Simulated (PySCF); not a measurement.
# C₅H₆FNS: runs on many settings

Which settings matter for C₅H₆FNS (`C[C@@H](C#N)S/C=C/F`)?

Computed with PySCF 2.14.0, with density-fitted response routines of our own, on a single molecule, in the gas phase or a continuum. Atoms count from 0, in the outputs and in this text.

## Step 1: The molecule as given

14 atoms, charge 0, multiplicity 1; geometry from: GFN2-xTB.

Bonds of the start (Å): C0–C1 1.52, C1–C2 1.44, C2–N3 1.14, C1–S4 1.85, S4–C5 1.74, C5–C6 1.32, C6–F7 1.35, C0–H8 1.09, C0–H9 1.09, C0–H10 1.09, C1–H11 1.10, C5–H12 1.08, C6–H13 1.08.

## Step 2: Nuclear shieldings: PBE0/pcSseg-1

What the job is given:

```
{"job": {"kind": "nmr", "xc": "PBE0", "basis": "pcSseg-1"}, "charge": 0, "multiplicity": 1}
C     -1.417534     0.281672    -0.878717
C     -1.101382     0.318559     0.611615
C     -0.899539    -0.987011     1.179089
N     -0.740008    -2.024877     1.631548
S      0.336316     1.419422     0.994608
C      1.717550     0.703859     0.209585
C      1.850496    -0.525706    -0.261230
F      3.003958    -0.897517    -0.844906
H     -1.568562     1.295149    -1.242846
H     -0.606217    -0.173114    -1.441901
H     -2.325365    -0.294448    -1.048794
H     -1.915405     0.804912     1.161102
H      2.536657     1.404657     0.152091
H      1.128357    -1.326031    -0.243410
```

Level: GIAO PBE0/pcSseg-1 NMR shielding, non-relativistic, gas phase.

On the command line:

```sh
$ OMP_NUM_THREADS=1 python probes_run.py task.json out
```

One launch serves the whole session: the jobs run in the order shown.

Log:

```text
coarse grid: 12928 points
cycle   1  E = -746.1529803813  dE =  1.101e+00  |g| = 5.953e-01  |ddm| = 3.537e+00
cycle   2  E = -745.9700054501  dE =  1.830e-01  |g| = 1.120e+00  |ddm| = 1.318e+00
cycle   3  E = -746.2210076800  dE = -2.510e-01  |g| = 1.846e-01  |ddm| = 9.059e-01
cycle   4  E = -746.2273641420  dE = -6.356e-03  |g| = 6.606e-02  |ddm| = 1.494e-01
cycle   5  E = -746.2281722222  dE = -8.081e-04  |g| = 1.445e-02  |ddm| = 5.099e-02
cycle   6  E = -746.2282127876  dE = -4.057e-05  |g| = 4.374e-03  |ddm| = 1.412e-02
cycle   7  E = -746.2282171833  dE = -4.396e-06  |g| = 1.480e-03  |ddm| = 5.912e-03
final grid: 122616 points
cycle   8  E = -746.2842211296  dE = -3.196e-05  |g| = 9.516e-03  |ddm| = 2.948e-02
cycle   9  E = -746.2842022029  dE =  1.893e-05  |g| = 1.285e-02  |ddm| = 2.129e-02
cycle  10  E = -746.2842432125  dE = -4.101e-05  |g| = 1.308e-03  |ddm| = 1.359e-02
cycle  11  E = -746.2842436124  dE = -3.999e-07  |g| = 4.027e-04  |ddm| = 1.354e-03
cycle  12  E = -746.2842436493  dE = -3.684e-08  |g| = 1.292e-04  |ddm| = 4.183e-04
cycle  13  E = -746.2842436515  dE = -2.202e-09  |g| = 6.705e-05  |ddm| = 1.235e-04
cycle  14  E = -746.2842436523  dE = -8.581e-10  |g| = 2.266e-05  |ddm| = 5.635e-05
converged SCF energy = -746.2842436523

GIAO shielding tensors (ppm)
atom      isotropic    diamagn.    paramagn.     s11        s22        s33       span
  0 C      169.115     247.256     -78.141    140.639    174.092    192.613     51.973
  1 C      156.296     251.459     -95.163    143.131    157.151    168.607     25.476
  2 C       63.774     262.365    -198.591    -56.853    -48.588    296.764    353.617
  3 N      -41.443     339.383    -380.826   -204.063   -182.539    262.274    466.338
  4 S      434.103    1056.069    -621.966    299.055    406.024    597.229    298.174
  5 C       78.263     259.872    -181.608    -15.930    103.972    146.749    162.678
  6 C       30.462     253.520    -223.057    -60.207     65.744     85.849    146.056
  7 F      287.280     469.965    -182.686    186.590    281.939    393.311    206.721
  8 H       30.354      29.440       0.914     25.746     28.125     37.191     11.445
  9 H       29.230      30.556      -1.326     24.161     30.324     33.205      9.043
 10 H       30.080      28.716       1.364     25.292     27.773     37.177     11.885
 11 H       28.351      29.214      -0.863     25.013     25.224     34.816      9.803
 12 H       25.944      29.116      -3.172     22.375     26.912     28.546      6.171
 13 H       24.377      32.325      -7.948     19.800     23.301     30.031     10.230
```

It took 23 s on 1 thread of Arm Neoverse V2, shared host; peak memory 0.78 GiB.

Shifts follow as δ = σ(reference) − σ, with reference shieldings (ppm) from runs at the same level and on the same kind of geometry: 1H TMS 31.72, 13C TMS 186.9, 19F CFCl3 170.9, 15N NH3 267.7, 33S CS2 504. The references are single molecules in the gas phase, so shifts against H2O, NH3, PH3, H3PO4 or CFCl3 are not on the usual liquid scales and can be off by tens of ppm. Atoms listed in one row are averaged.

```csv
atoms,environment,σ (ppm),δ (ppm),δ scaled to CDCl3
C6,alkene CH bonded to F,30.5,156.5,150.8
C2,nitrile carbon,63.8,123.2,118.3
C5,alkene CH,78.3,108.7,99.7
C1,"sp3 CH bonded to S, α to a nitrile",156.3,30.6,23.6
C0,methyl carbon,169.1,17.8,15.5
H13,hydrogen on an alkene CH bonded to F,24.38,7.34,7.02
H12,hydrogen on an alkene CH,25.94,5.77,5.55
H11,"hydrogen on an sp3 CH bonded to S, α to a nitrile",28.35,3.37,3.28
"H8, H9, H10",hydrogen on a methyl carbon,29.89,1.83,1.83
N3,nitrile nitrogen,-41.4,309.2,–
S4,sulfide sulfur,434,70,–
F7,vinylic fluorine,287.3,-116.3,–
```

The scaled column applies a straight-line fit of computed shieldings to shifts measured in CDCl3, with any fitted terms for Cl, Br or S neighbours; 19F shifts take a fit of their own (root-mean-square error 0.16 ppm for H, 1.9 ppm for C).

Charges from the same density, by scheme (e):

```csv
atoms,Mulliken,IAO,Hirshfeld,ESP fit
C0,-0.18,-0.41,-0.11,-0.40
C1,-0.47,-0.22,0.00,-0.11
C2,0.16,0.13,0.08,0.33
N3,-0.23,-0.23,-0.21,-0.43
S4,0.16,0.19,0.06,-0.12
C5,-0.33,-0.34,-0.10,-0.27
C6,0.26,0.12,0.03,0.03
F7,-0.28,-0.27,-0.09,-0.17
```

Mayer bond orders: C0–C1 0.98, C1–C2 0.95, C2–N3 3.02, C1–S4 1.02, S4–C5 1.03, C5–C6 1.81, C6–F7 0.93.

Orbitals, density, ELF and potential are computed afterwards from the orbital file.

Frontier orbitals at PBE0/pcSseg-1, with the share of their density that lies nearest to each atom:

```
orbital  energy (eV)                                   lies on
   HOMO        -6.74                 S4 47 %; C6 22 %; C5 13 %
   LUMO        -0.58  S4 31 %; C1, C2 about 13 % each; N3 13 %
```

ELF in a plane through or near 4 of the atoms.

Ten even steps from ' ' (0.00) to '@' (1.00):
```
                                                        
                                                        
                            ......                      
                        ..==++****--..                  
                        ::++######++::                  
                          --++**++==::..                
                  ::++..  ..--++++==::                  
        ..----....##@@@@==  ..====--                    
      ..++##%%**==**@@@@##            ....              
      ::**%%####**--++##::    ..--==**%%%%++            
      ..++##%%**==++##++    --**++::%%@@@@##..          
        ::----....**##==  ..++##--++++##**--            
                  ==++::    ..==%%@@@@**..              
                  ::..        --@@@@@@@@--              
                              ::@@@@@@%%..              
                                ..==--                  
                                                        
                                                        
                                                        
                                                        
```
The map spans 11.3 Å across and 10.4 Å up, centred on the molecule. Atoms in the plane (x, y in Å): C0 (1.4, -0.7), C6 (-1.9, 0.3), H8 (1.6, -1.7), H13 (-1.2, 1.0).

On the surface of density 0.002 e/bohr³ the electrostatic potential runs from -1.53 V near N3 to 1.62 V near H11.

## Step 3: Excited states and response: PBE0/def2-SVPD

Same as in step 2 but for these lines:

```diff
@@ -1,2 +1,2 @@
-{"job": {"kind": "nmr", "xc": "PBE0", "basis": "pcSseg-1"}, "charge": 0, "multiplicity": 1}
+{"job": {"kind": "uv", "xc": "PBE0", "basis": "def2-SVPD", "nstates": 6, "ntriplets": 2}, "charge": 0, "multiplicity": 1}
 C     -1.417534     0.281672    -0.878717
```

With the program's defaults for keys left out, this is: TDDFT PBE0/def2-SVPD, vertical, gas phase, core orbitals frozen in the response.

Log:

```text
coarse grid: 12928 points
cycle   1  E = -745.8265414276  dE =  1.040e+00  |g| = 5.578e-01  |ddm| = 5.760e+00
cycle   2  E = -745.6483884214  dE =  1.782e-01  |g| = 1.076e+00  |ddm| = 2.096e+00
cycle   3  E = -745.8903556253  dE = -2.420e-01  |g| = 1.680e-01  |ddm| = 1.471e+00
cycle   4  E = -745.8957787645  dE = -5.423e-03  |g| = 6.161e-02  |ddm| = 2.383e-01
cycle   5  E = -745.8965104059  dE = -7.316e-04  |g| = 1.424e-02  |ddm| = 8.859e-02
cycle   6  E = -745.8965525329  dE = -4.213e-05  |g| = 4.239e-03  |ddm| = 2.986e-02
cycle   7  E = -745.8965567816  dE = -4.249e-06  |g| = 1.378e-03  |ddm| = 9.352e-03
final grid: 122616 points
cycle   8  E = -745.9794304652  dE = -3.418e-05  |g| = 9.345e-03  |ddm| = 1.275e-01
cycle   9  E = -745.9794107751  dE =  1.969e-05  |g| = 1.265e-02  |ddm| = 4.007e-02
cycle  10  E = -745.9794529921  dE = -4.222e-05  |g| = 1.335e-03  |ddm| = 2.453e-02
cycle  11  E = -745.9794534310  dE = -4.388e-07  |g| = 4.112e-04  |ddm| = 2.521e-03
cycle  12  E = -745.9794534687  dE = -3.777e-08  |g| = 1.524e-04  |ddm| = 8.347e-04
cycle  13  E = -745.9794534722  dE = -3.500e-09  |g| = 7.879e-05  |ddm| = 2.835e-04
cycle  14  E = -745.9794534735  dE = -1.285e-09  |g| = 2.246e-05  |ddm| = 1.155e-04
cycle  15  E = -745.9794534736  dE = -1.069e-10  |g| = 5.954e-06  |ddm| = 3.867e-05
converged SCF energy = -745.9794534736

Static polarisability (au): isotropic 82.976, principal 70.457 87.327 91.144

Singlet excitations
state   eV       nm        f      main configurations
  1   4.7788    259.4   0.00939   H->L 0.86, H->L+1 0.11
  2   5.4333    228.2   0.01389   H->L+2 0.64, H->L+1 0.27
  3   5.6916    217.8   0.11448   H->L+1 0.58, H->L+2 0.27
  4   6.1389    202.0   0.00840   H->L+3 0.90
  5   6.4757    191.5   0.02841   H->L+4 0.80, H->L+5 0.09
  6   6.6204    187.3   0.00070   H->L+5 0.87, H->L+4 0.09

Triplet excitations (Tamm-Dancoff, eV): 3.7219 4.4377
```

Run time: 35 s. Hardware: 1 thread of Arm Neoverse V2, shared host; peak memory 0.85 GiB.

Frontier orbitals and where they lie:

```
orbital     eV                       atoms
 HOMO−3  -9.91    N3 39 %, C2 28 %, C1 8 %
 HOMO−2  -9.71   S4 32 %, C5 18 %, N3 10 %
 HOMO−1  -9.23   S4 30 %, N3 18 %, C5 17 %
   HOMO  -6.77   S4 43 %, C6 20 %, C5 18 %
   LUMO  -0.70   S4 32 %, C1 14 %, C2 11 %
 LUMO+1  -0.28   C5 17 %, C6 17 %, S4 15 %
 LUMO+2  -0.09  S4 30 %, H11 12 %, C2 10 %
```

With each of the 6 states as a Gaussian band of 0.4 eV half-width at 1/e, the curve within the window shown has maxima at 218 nm (ε 5,100) L/(mol cm). Beyond the last state computed it falls off for lack of states. The curve at chosen wavelengths:

nm, ε (L/mol/cm) and a bar:
```
      179        358 ##
      184        831 #####
      188       1215 #######
      193       1529 #########
      198       1814 ###########
      202       2296 #############
      207       3341 ####################
      212       4499 ###########################
      216       5059 ##############################
      221       4968 #############################
      226       4121 ########################
      230       3198 ###################
      235       2110 ############
      240       1314 ########
      245        842 #####
      249        640 ####
      254        514 ###
      259        447 ##
      263        403 ##
      268        340 ##
      273        270 #
      277        214 #
      282        152 #
      287        101 
      291         70 
      296         42
```

Leading natural transition orbitals of singlet state 3: the hole lies on S4 57 %; C6 17 %; C5 9 %; the particle on C5, C6 about 17 % each; S4 11 %; H13 9 %.

Leading natural transition orbitals of singlet state 1: the hole lies on S4 52 %; C6 20 %; C5 11 %; the particle on S4 38 %; C1 16 %; N3 14 %.

Ground-state properties from the same run:

| property | computed |
| --- | --- |
| dipole moment (D) | 3.84 |
| polarisability (Å³) | 12.30 |
| HOMO–LUMO gap (eV) | 6.07 |
| −ε(HOMO) (eV) | 6.77 |

## Step 4: Nuclear shieldings: PBE0/pcSseg-0

Same as in step 3 but for these lines:

```diff
@@ -1,2 +1,2 @@
-{"job": {"kind": "uv", "xc": "PBE0", "basis": "def2-SVPD", "nstates": 6, "ntriplets": 2}, "charge": 0, "multiplicity": 1}
+{"job": {"kind": "nmr", "xc": "PBE0", "basis": "pcSseg-0", "pop": false, "scf": {"conv": 1e-11}}, "charge": 0, "multiplicity": 1}
 C     -1.417534     0.281672    -0.878717
```

With the program's defaults for keys left out, this is: GIAO PBE0/pcSseg-0 NMR shielding, non-relativistic, gas phase.

Log:

```text
final grid: 122616 points
cycle   1  E = -745.0039840147  dE =  1.062e+00  |g| = 5.497e-01  |ddm| = 4.364e+00
cycle   2  E = -744.8185388645  dE =  1.854e-01  |g| = 1.106e+00  |ddm| = 2.682e+00
cycle   3  E = -745.0705798887  dE = -2.520e-01  |g| = 1.490e-01  |ddm| = 1.464e+00
cycle   4  E = -745.0744126870  dE = -3.833e-03  |g| = 5.508e-02  |ddm| = 1.775e-01
cycle   5  E = -745.0750182188  dE = -6.055e-04  |g| = 1.034e-02  |ddm| = 6.749e-02
cycle   6  E = -745.0750432517  dE = -2.503e-05  |g| = 2.472e-03  |ddm| = 1.345e-02
cycle   7  E = -745.0750444706  dE = -1.219e-06  |g| = 1.461e-03  |ddm| = 5.566e-03
cycle   8  E = -745.0750449839  dE = -5.132e-07  |g| = 1.890e-04  |ddm| = 1.765e-03
cycle   9  E = -745.0750449925  dE = -8.623e-09  |g| = 4.293e-05  |ddm| = 3.889e-04
cycle  10  E = -745.0750449929  dE = -4.256e-10  |g| = 1.349e-05  |ddm| = 9.517e-05
cycle  11  E = -745.0750449930  dE = -4.366e-11  |g| = 6.730e-06  |ddm| = 2.874e-05
cycle  12  E = -745.0750449930  dE = -6.366e-12  |g| = 9.193e-07  |ddm| = 9.708e-06
converged SCF energy = -745.0750449930

GIAO shielding tensors (ppm)
atom      isotropic    diamagn.    paramagn.     s11        s22        s33       span
  0 C      176.573     244.355     -67.781    147.831    181.270    200.619     52.788
  1 C      164.117     244.072     -79.955    147.125    167.598    177.629     30.504
  2 C       63.520     283.646    -220.127    -57.877    -50.827    299.263    357.140
  3 N      -47.498     320.404    -367.902   -212.986   -194.541    265.034    478.020
  4 S      487.026    1052.995    -565.968    363.718    461.894    635.467    271.748
  5 C       79.077     265.370    -186.293    -21.351    102.467    156.116    177.467
  6 C       32.731     257.262    -224.531    -61.090     67.271     92.013    153.103
  7 F      281.788     462.654    -180.866    160.209    248.221    436.934    276.725
  8 H       31.853      29.131       2.722     27.013     29.294     39.252     12.240
  9 H       30.615      27.776       2.839     25.168     31.827     34.851      9.683
 10 H       31.291      28.970       2.321     26.079     29.067     38.727     12.648
 11 H       29.673      31.658      -1.985     25.817     26.881     36.321     10.504
 12 H       27.773      29.242      -1.469     23.668     28.731     30.921      7.253
 13 H       25.887      30.962      -5.075     21.440     25.222     30.999      9.559
```

Run time: 6.6 s. Hardware: 1 thread of Arm Neoverse V2, shared host.

Key values: δ C6 163.1, C2 132.3, C5 116.7, C1 31.7, H13 7.41, H12 5.52 ppm.

## Step 5: Excited states and response: OPBE/pcSseg-0

Same as in step 4 but for these lines:

```diff
@@ -1,2 +1,2 @@
-{"job": {"kind": "nmr", "xc": "PBE0", "basis": "pcSseg-0", "pop": false, "scf": {"conv": 1e-11}}, "charge": 0, "multiplicity": 1}
+{"job": {"kind": "uv", "xc": "OPBE", "basis": "pcSseg-0", "nstates": 25, "ntriplets": 5, "tda": true, "scf": {"aux": "def2-universal-jkfit"}}, "charge": 0, "multiplicity": 1}
 C     -1.417534     0.281672    -0.878717
```

Level: TDA OPBE/pcSseg-0, vertical, gas phase, core orbitals frozen in the response.

Log:

```text
final grid: 122616 points
cycle   1  E = -745.3410876690  dE =  8.615e-01  |g| = 5.260e-01  |ddm| = 4.531e+00
cycle   2  E = -745.0477351366  dE =  2.934e-01  |g| = 1.276e+00  |ddm| = 2.676e+00
cycle   3  E = -745.3880359294  dE = -3.403e-01  |g| = 2.650e-01  |ddm| = 1.706e+00
cycle   4  E = -745.4029589171  dE = -1.492e-02  |g| = 6.257e-02  |ddm| = 2.864e-01
cycle   5  E = -745.4036638451  dE = -7.049e-04  |g| = 2.692e-02  |ddm| = 9.824e-02
cycle   6  E = -745.4038370107  dE = -1.732e-04  |g| = 1.007e-02  |ddm| = 4.770e-02
cycle   7  E = -745.4038641609  dE = -2.715e-05  |g| = 2.842e-03  |ddm| = 1.753e-02
cycle   8  E = -745.4038660191  dE = -1.858e-06  |g| = 5.930e-04  |ddm| = 4.359e-03
cycle   9  E = -745.4038661033  dE = -8.423e-08  |g| = 1.550e-04  |ddm| = 1.386e-03
cycle  10  E = -745.4038661100  dE = -6.704e-09  |g| = 3.347e-05  |ddm| = 3.206e-04
cycle  11  E = -745.4038661104  dE = -3.167e-10  |g| = 1.337e-05  |ddm| = 1.461e-04
converged SCF energy = -745.4038661104

Static polarisability (au): isotropic 65.092, principal 50.569 70.522 74.185

Singlet excitations
state   eV       nm        f      main configurations
  1   4.3929    282.2   0.00250   H->L 0.92
  2   5.0876    243.7   0.00603   H->L+2 0.75, H->L+1 0.24
  3   6.0388    205.3   0.12734   H->L+1 0.43, H->L+2 0.17, H->L+3 0.17
  4   6.4949    190.9   0.04764   H->L+3 0.73, H->L+1 0.10
  5   6.7281    184.3   0.00542   H->L+4 0.68, H-1->L 0.12, H-2->L 0.10
  6   6.8867    180.0   0.01539   H-1->L 0.61, H->L+4 0.17, H-2->L 0.10
  7   7.1853    172.6   0.03258   H-2->L 0.52, H->L+5 0.13, H-1->L 0.10
  8   7.3281    169.2   0.00258   H->L+5 0.38, H-1->L+1 0.35
  9   7.3432    168.8   0.00323   H-4->L 0.37, H->L+5 0.29, H-3->L 0.21
 10   7.4978    165.4   0.00837   H-5->L 0.25, H-3->L 0.17, H-1->L+1 0.14
 11   7.5445    164.3   0.00292   H-1->L+2 0.62, H-2->L+1 0.19
 12   7.5686    163.8   0.00928   H-3->L 0.40, H-4->L 0.34, H-3->L+1 0.08
 13   7.6423    162.2   0.00486   H->L+6 0.90
 14   7.8424    158.1   0.00972   H-2->L+2 0.48, H-2->L+1 0.21, H-5->L 0.09
 15   7.9661    155.6   0.01237   H-3->L+1 0.40, H-4->L+1 0.19, H-2->L+2 0.17
 16   7.9883    155.2   0.00856   H->L+7 0.70, H-3->L+1 0.09
 17   8.0402    154.2   0.02176   H-2->L+2 0.23, H-5->L 0.15, H->L+7 0.14
 18   8.0897    153.3   0.00172   H-4->L+1 0.54, H-3->L+1 0.21
 19   8.2985    149.4   0.03259   H-5->L+1 0.56, H-6->L 0.26
 20   8.3165    149.1   0.00443   H-6->L 0.54, H-5->L+1 0.29
 21   8.4256    147.2   0.00221   H->L+8 0.94
 22   8.5259    145.4   0.01301   H-5->L+2 0.61, H-4->L+2 0.18
 23   8.6554    143.2   0.04602   H-1->L+3 0.57, H-6->L+1 0.19
 24   8.7419    141.8   0.01096   H-6->L+1 0.40, H-5->L+2 0.20, H-3->L+2 0.17
 25   8.7715    141.3   0.02379   H-7->L 0.78

Triplet excitations (Tamm-Dancoff, eV): 3.8707 4.2503 5.0532 5.8879 6.0477
```

It took 10 s on 1 thread of Arm Neoverse V2, shared host.

This run: HOMO -5.78 eV, LUMO -1.61 eV; lowest singlet 4.39 eV.

(Continued in part 2 of 2.)
